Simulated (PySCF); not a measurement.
# C₂H₄Br radical: EPR parameters, part 2 of 2

PySCF 2.14.0. Atoms count from 0. Earlier steps stand in the parts before.

### Step 5. EPR parameters: B3LYP/pcH-1 Br:dyall-v2z (B3LYP), spin–orbit

The job: settings as JSON, then the geometry in Å.

```
{"job": {"kind": "hepr", "xc": "B3LYP", "basis": {"default": "pcH-1", "Br": "dyall-v2z"}, "rel": "so"}, "charge": 0, "multiplicity": 2}
C     -0.887089    -0.217374     0.005438
C      0.448387     0.330311     0.162012
Br     1.768333    -0.743919    -0.925243
H     -1.215219    -1.061000     0.617005
H     -1.497790     0.056873    -0.857949
H      0.569178     1.345468    -0.233395
H      0.849177     0.260484     1.179757
```

With the program's defaults for keys left out, this is: B3LYP/pcH-1 Br:dyall-v2z EPR parameters from three collinear SCF solutions, X2C with spin-orbit coupling, screened-nuclear two-electron part, Gaussian nuclei, gas phase.

What it wrote:

```text
spin-free SCF
coarse grid: 27584 points
cycle   1  E = -2684.9345180595  dE = -5.205e-02  |g| = 1.549e-01  |ddm| = 1.452e+00
cycle   2  E = -2684.9426240429  dE = -8.106e-03  |g| = 1.023e-01  |ddm| = 3.484e-01
cycle   3  E = -2684.9479659869  dE = -5.342e-03  |g| = 5.143e-02  |ddm| = 1.649e-01
cycle   4  E = -2684.9485122780  dE = -5.463e-04  |g| = 1.323e-02  |ddm| = 3.384e-02
cycle   5  E = -2684.9485886132  dE = -7.634e-05  |g| = 6.036e-03  |ddm| = 1.480e-02
cycle   6  E = -2684.9486106846  dE = -2.207e-05  |g| = 2.294e-03  |ddm| = 8.558e-03
cycle   7  E = -2684.9486157048  dE = -5.020e-06  |g| = 3.323e-04  |ddm| = 3.960e-03
final grid: 56984 points
cycle   8  E = -2684.9487092518  dE = -1.137e-07  |g| = 2.557e-04  |ddm| = 7.302e-04
cycle   9  E = -2684.9487092430  dE =  8.794e-09  |g| = 3.392e-04  |ddm| = 5.538e-04
cycle  10  E = -2684.9487092955  dE = -5.257e-08  |g| = 5.108e-05  |ddm| = 3.328e-04
cycle  11  E = -2684.9487092974  dE = -1.869e-09  |g| = 3.428e-05  |ddm| = 7.612e-05
converged SCF energy = -2684.9487092974
two-component SCF, magnetisation along principal axis 1
cycle   1  E = -2684.8818307014  dE = -2.685e+03  |FDS-SDF| = 2.195e+01
cycle   2  E = -2685.0268890251  dE = -1.451e-01  |FDS-SDF| = 7.793e-02
cycle   3  E = -2685.0270130687  dE = -1.240e-04  |FDS-SDF| = 3.669e-03
cycle   4  E = -2685.0270272445  dE = -1.418e-05  |FDS-SDF| = 2.138e-03
cycle   5  E = -2685.0270294398  dE = -2.195e-06  |FDS-SDF| = 1.019e-03
cycle   6  E = -2685.0270307282  dE = -1.288e-06  |FDS-SDF| = 2.051e-04
cycle   7  E = -2685.0270307767  dE = -4.851e-08  |FDS-SDF| = 1.383e-04
cycle   8  E = -2685.0270307875  dE = -1.079e-08  |FDS-SDF| = 3.972e-05
converged, E = -2685.0270307875
two-component SCF, magnetisation along principal axis 2
cycle   1  E = -2684.8818307014  dE = -2.685e+03  |FDS-SDF| = 2.195e+01
cycle   2  E = -2685.0268896700  dE = -1.451e-01  |FDS-SDF| = 7.793e-02
cycle   3  E = -2685.0270139903  dE = -1.243e-04  |FDS-SDF| = 3.668e-03
cycle   4  E = -2685.0270282018  dE = -1.421e-05  |FDS-SDF| = 2.135e-03
cycle   5  E = -2685.0270303914  dE = -2.190e-06  |FDS-SDF| = 1.015e-03
cycle   6  E = -2685.0270316678  dE = -1.276e-06  |FDS-SDF| = 2.021e-04
cycle   7  E = -2685.0270317143  dE = -4.653e-08  |FDS-SDF| = 1.360e-04
cycle   8  E = -2685.0270317247  dE = -1.043e-08  |FDS-SDF| = 3.887e-05
converged, E = -2685.0270317247
two-component SCF, magnetisation along principal axis 3
cycle   1  E = -2684.8818307014  dE = -2.685e+03  |FDS-SDF| = 2.195e+01
cycle   2  E = -2685.0268900517  dE = -1.451e-01  |FDS-SDF| = 7.793e-02
cycle   3  E = -2685.0270142235  dE = -1.242e-04  |FDS-SDF| = 3.663e-03
cycle   4  E = -2685.0270283010  dE = -1.408e-05  |FDS-SDF| = 2.130e-03
cycle   5  E = -2685.0270304436  dE = -2.143e-06  |FDS-SDF| = 1.009e-03
cycle   6  E = -2685.0270316712  dE = -1.228e-06  |FDS-SDF| = 1.950e-04
cycle   7  E = -2685.0270317066  dE = -3.545e-08  |FDS-SDF| = 1.294e-04
cycle   8  E = -2685.0270317129  dE = -6.320e-09  |FDS-SDF| = 2.580e-05
converged, E = -2685.0270317129

g tensor 1.99572 1.99908 2.02245   isotropic 2.00575

Hyperfine (MHz)
atom isotope      a_iso        A1        A2        A3
  0    13C       90.12      14.60      16.89     238.87
  1    13C      -11.35     -18.52     -10.15      -5.39
  2   79Br      199.04      44.30      46.04     506.77
  3     1H      -56.05     -90.07     -58.17     -19.89
  4     1H      -56.05     -90.05     -58.20     -19.90
  5     1H       22.84      17.29      20.17      31.07
  6     1H       21.42      15.89      18.74      29.65

Field gradients (au) and densities at the nuclei (bohr^-3)
atom        Vxx        Vyy        Vzz        centre      nuclear mean
  0 C     -0.0860    -0.1330     0.2190        126.300        126.298
  1 C     -0.2135    -0.2561     0.4696        126.248        126.245
  2 Br    -3.7851    -4.2821     8.0672      40822.181      40762.234
  3 H     -0.1375    -0.1589     0.2964          0.482          0.482
  4 H     -0.1374    -0.1588     0.2962          0.482          0.482
  5 H     -0.1374    -0.1436     0.2810          0.487          0.487
  6 H     -0.1374    -0.1437     0.2811          0.488          0.488
without picture change
  2 Br                           8.3381                     66251.623
```

It took 82 s on 1 thread of Arm Neoverse N1, shared host; peak memory 0.78 GiB.

In short:

| quantity | value |
| --- | --- |
| g(iso) | 2.0057 |

### Step 6. EPR parameters: BHandHLYP/pcH-1 Br:dyall-v2z (BHandHLYP), spin–orbit

Settings changed since step 5:

```diff
@@ -1,2 +1,2 @@
-{"job": {"kind": "hepr", "xc": "B3LYP", "basis": {"default": "pcH-1", "Br": "dyall-v2z"}, "rel": "so"}, "charge": 0, "multiplicity": 2}
+{"job": {"kind": "hepr", "xc": "BHandHLYP", "basis": {"default": "pcH-1", "Br": "dyall-v2z"}, "rel": "so"}, "charge": 0, "multiplicity": 2}
 C     -0.887089    -0.217374     0.005438
```

With the program's defaults for keys left out, this is: BHandHLYP/pcH-1 Br:dyall-v2z EPR parameters from three collinear SCF solutions, X2C with spin-orbit coupling, screened-nuclear two-electron part, Gaussian nuclei, gas phase.

What it wrote:

```text
spin-free SCF
coarse grid: 27584 points
cycle   1  E = -2684.7979414812  dE =  2.903e-03  |g| = 1.777e-01  |ddm| = 1.425e+00
cycle   2  E = -2684.8103930061  dE = -1.245e-02  |g| = 1.566e-01  |ddm| = 4.102e-01
cycle   3  E = -2684.8220930866  dE = -1.170e-02  |g| = 4.149e-02  |ddm| = 1.691e-01
cycle   4  E = -2684.8229874899  dE = -8.944e-04  |g| = 1.158e-02  |ddm| = 4.569e-02
cycle   5  E = -2684.8231775237  dE = -1.900e-04  |g| = 4.088e-03  |ddm| = 2.696e-02
cycle   6  E = -2684.8232158759  dE = -3.835e-05  |g| = 1.261e-03  |ddm| = 1.458e-02
cycle   7  E = -2684.8232179764  dE = -2.100e-06  |g| = 6.579e-04  |ddm| = 2.877e-03
final grid: 56984 points
cycle   8  E = -2684.8232833227  dE = -3.427e-07  |g| = 4.946e-04  |ddm| = 1.115e-03
cycle   9  E = -2684.8232834362  dE = -1.136e-07  |g| = 4.037e-04  |ddm| = 7.555e-04
cycle  10  E = -2684.8232835205  dE = -8.422e-08  |g| = 9.191e-05  |ddm| = 3.166e-04
cycle  11  E = -2684.8232835418  dE = -2.138e-08  |g| = 4.567e-05  |ddm| = 3.585e-04
cycle  12  E = -2684.8232835436  dE = -1.804e-09  |g| = 9.882e-06  |ddm| = 9.756e-05
converged SCF energy = -2684.8232835436
two-component SCF, magnetisation along principal axis 1
cycle   1  E = -2684.7565276846  dE = -2.685e+03  |FDS-SDF| = 2.192e+01
cycle   2  E = -2684.9008413891  dE = -1.443e-01  |FDS-SDF| = 1.883e-01
cycle   3  E = -2684.9012181568  dE = -3.768e-04  |FDS-SDF| = 1.084e-02
cycle   4  E = -2684.9012662757  dE = -4.812e-05  |FDS-SDF| = 3.681e-03
cycle   5  E = -2684.9012858916  dE = -1.962e-05  |FDS-SDF| = 2.181e-03
cycle   6  E = -2684.9012917761  dE = -5.884e-06  |FDS-SDF| = 1.102e-03
cycle   7  E = -2684.9012939831  dE = -2.207e-06  |FDS-SDF| = 2.341e-04
cycle   8  E = -2684.9012940823  dE = -9.923e-08  |FDS-SDF| = 1.110e-04
cycle   9  E = -2684.9012941007  dE = -1.838e-08  |FDS-SDF| = 6.262e-05
converged, E = -2684.9012941007
two-component SCF, magnetisation along principal axis 2
cycle   1  E = -2684.7565276846  dE = -2.685e+03  |FDS-SDF| = 2.192e+01
cycle   2  E = -2684.9008414650  dE = -1.443e-01  |FDS-SDF| = 1.883e-01
cycle   3  E = -2684.9012182534  dE = -3.768e-04  |FDS-SDF| = 1.083e-02
cycle   4  E = -2684.9012662540  dE = -4.800e-05  |FDS-SDF| = 3.664e-03
cycle   5  E = -2684.9012856675  dE = -1.941e-05  |FDS-SDF| = 2.159e-03
cycle   6  E = -2684.9012913888  dE = -5.721e-06  |FDS-SDF| = 1.076e-03
cycle   7  E = -2684.9012934618  dE = -2.073e-06  |FDS-SDF| = 2.092e-04
cycle   8  E = -2684.9012935391  dE = -7.727e-08  |FDS-SDF| = 1.017e-04
cycle   9  E = -2684.9012935542  dE = -1.517e-08  |FDS-SDF| = 5.948e-05
converged, E = -2684.9012935542
two-component SCF, magnetisation along principal axis 3
cycle   1  E = -2684.7565276846  dE = -2.685e+03  |FDS-SDF| = 2.192e+01
cycle   2  E = -2684.9008415904  dE = -1.443e-01  |FDS-SDF| = 1.883e-01
cycle   3  E = -2684.9012183200  dE = -3.767e-04  |FDS-SDF| = 1.083e-02
cycle   4  E = -2684.9012661795  dE = -4.786e-05  |FDS-SDF| = 3.655e-03
cycle   5  E = -2684.9012854503  dE = -1.927e-05  |FDS-SDF| = 2.150e-03
cycle   6  E = -2684.9012910934  dE = -5.643e-06  |FDS-SDF| = 1.069e-03
cycle   7  E = -2684.9012931259  dE = -2.032e-06  |FDS-SDF| = 2.048e-04
cycle   8  E = -2684.9012931975  dE = -7.159e-08  |FDS-SDF| = 9.547e-05
cycle   9  E = -2684.9012932091  dE = -1.169e-08  |FDS-SDF| = 5.032e-05
converged, E = -2684.9012932091

g tensor 1.99686 1.99963 2.01785   isotropic 2.00478

Hyperfine (MHz)
atom isotope      a_iso        A1        A2        A3
  0    13C      118.38      41.49      44.11     269.53
  1    13C      -27.15     -38.47     -23.60     -19.39
  2   79Br      176.83      20.21      22.55     487.74
  3     1H      -67.69    -103.34     -69.82     -29.92
  4     1H      -67.67    -103.29     -69.81     -29.90
  5     1H       26.11      20.32      23.35      34.67
  6     1H       24.72      18.93      21.95      33.28

Field gradients (au) and densities at the nuclei (bohr^-3)
atom        Vxx        Vyy        Vzz        centre      nuclear mean
  0 C     -0.0771    -0.1254     0.2024        126.125        126.122
  1 C     -0.2312    -0.2703     0.5014        126.076        126.074
  2 Br    -3.8596    -4.2184     8.0780      40794.992      40735.265
  3 H     -0.1365    -0.1595     0.2960          0.475          0.475
  4 H     -0.1363    -0.1594     0.2957          0.475          0.475
  5 H     -0.1364    -0.1436     0.2799          0.481          0.481
  6 H     -0.1364    -0.1437     0.2801          0.481          0.481
without picture change
  2 Br                           8.3512                     66197.448
```

Wall time 92 s (1 thread of Arm Neoverse N1, shared host); peak memory 0.78 GiB.

Key values:

| quantity | value |
| --- | --- |
| g(iso) | 2.0048 |

### Step 7. Outcome

What follows sums up all 2 parts.

| quantity | value |
| --- | --- |
| point group | Cs |
| rotational constants (main isotopes) | 31.13, 3.95, 3.68 GHz |
| g(iso) (step 3, BP86/pcH-1 Br:dyall-v2z (BP86), spin–orbit) | 2.0067 |
| a(iso) (step 3, BP86/pcH-1 Br:dyall-v2z (BP86), spin–orbit) | 79Br Br2 214.8, 13C C0 64.8, 1H H4 -51.3 MHz |
| g(iso) (step 4, PBE/pcH-1 Br:dyall-v2z (PBE), spin–orbit) | 2.0068 |
| a(iso) (step 4, PBE/pcH-1 Br:dyall-v2z (PBE), spin–orbit) | 79Br Br2 205.2, 13C C0 75.4, 1H H4 -53.0 MHz |
| g(iso) (step 5, B3LYP/pcH-1 Br:dyall-v2z (B3LYP), spin–orbit) | 2.0057 |
| a(iso) (step 5, B3LYP/pcH-1 Br:dyall-v2z (B3LYP), spin–orbit) | 79Br Br2 199.0, 13C C0 90.1, 1H H3 -56.0 MHz |
| g(iso) (step 6, BHandHLYP/pcH-1 Br:dyall-v2z (BHandHLYP), spin–orbit) | 2.0048 |
| a(iso) (step 6, BHandHLYP/pcH-1 Br:dyall-v2z (BHandHLYP), spin–orbit) | 79Br Br2 176.8, 13C C0 118.4, 1H H3 -67.7 MHz |

Over 22 steps the energy fell by 0.383 eV; of the close pairs, C1–Br2 changed most, 2.893 to 2.019 Å. No frequency check was run at this level, so the end point may be a saddle.
